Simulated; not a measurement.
# W4O: the cost of one run

Computed with an electronic-structure code (DFT PBE, scalar-relativistic, plane waves, PAW, unless a step's input says otherwise).

1 further run of the same task is left out (set aside as unsound or not needed).

## 1. Starting point

It takes space group Fm-3m (No. 225, cubic). Conventional cell: a = 4.037 Å, b = 4.037 Å, c = 4.037 Å, α = 90.00°, β = 90.00°, γ = 90.00°. Around W (site symmetry m-3m) lie 12 W at 2.85 Å.

Structure file:

```
CELL_PARAMETERS angstrom
0.00000 2.01859 2.01859
2.01859 0.00000 2.01859
2.01859 2.01859 0.00000
ATOMIC_POSITIONS crystal
W 0.00000 0.00000 0.00000
```

This cell was relaxed beforehand with the same method: volume 16.45 Å³/atom, gap on the mesh none (metal).

## 4. Setting up the map

Atoms count from 1 in the order of the input.

O is moved over the surface cell; relaxed at each place: the height of the adsorbate's atoms; substrate rigid; the origin of the map has the adsorbate above W4.

First coordinate, position of O5 along the first surface vector, from above W4: 6 values from 0.000 to 0.833, periodic. Second coordinate, position of O5 along the second surface vector, from above W4: 10 values from 0.0 to 0.9, periodic.

Relaxed at each point: the height of the adsorbate's atoms; substrate rigid. Points are written as (first, second).

The two vectors of the plane (Å): (2.855, 0.000, 0.000); (0.000, 4.037, 0.000).

(The set-up runs are not shown.)

## 5. The run at (0/6, 0/10) of the map's two axes

Input file input.yaml:

```yaml
crystal:
  lattice:
    - [2.8547213223, 0.0, 0.0]
    - [0.0, 4.0371856107, 0.0]
    - [0.0, 0.0, 19.4570327473]
  atoms:
    - { symbol: W, position: [0.5, 0.5, 0.2055811928] }
    - { symbol: W, position: [0.0, 0.0, 0.2789408195] }
    - { symbol: W, position: [0.5, 0.5, 0.351392669] }
    - { symbol: W, position: [0.0, 0.0, 0.4089540708] }
    - { symbol: O, position: [0.0, 0.0, 0.5261353507] }
basis:
  ecutwfc: 420
kpoints:
  mp_grid: { grid: [9, 7, 1] }
hamiltonian:
  xc: pbe
  pseudopotentials: { kind: paw, paw: { folder: soft_1 } }
scf:
  occupations: { method: gaussian, width: 0.1 }
output:
  forces: true
  eigenvalues: true
relax:
  adjacent_minimum: "off"
  f_tol: 0.025
  max_steps: 16
  constraints: [{ sites: [0, 1, 2, 3] }, { sites: [4], fix: xy }]
efield:
  axis: 3
  dipole_correction: true
  ramp_width: 0.04
```

Started as:

```bash
$ dft run input.yaml --threads 2 --pin off --max-ram 6144MiB --backend cpu --events-out ev --progress --plain --runs-dir out
```

Q: Estimate wall time and peak memory on 2 threads of Arm Neoverse V1, shared host.

About 60 s, with a peak of 0.48 GiB.
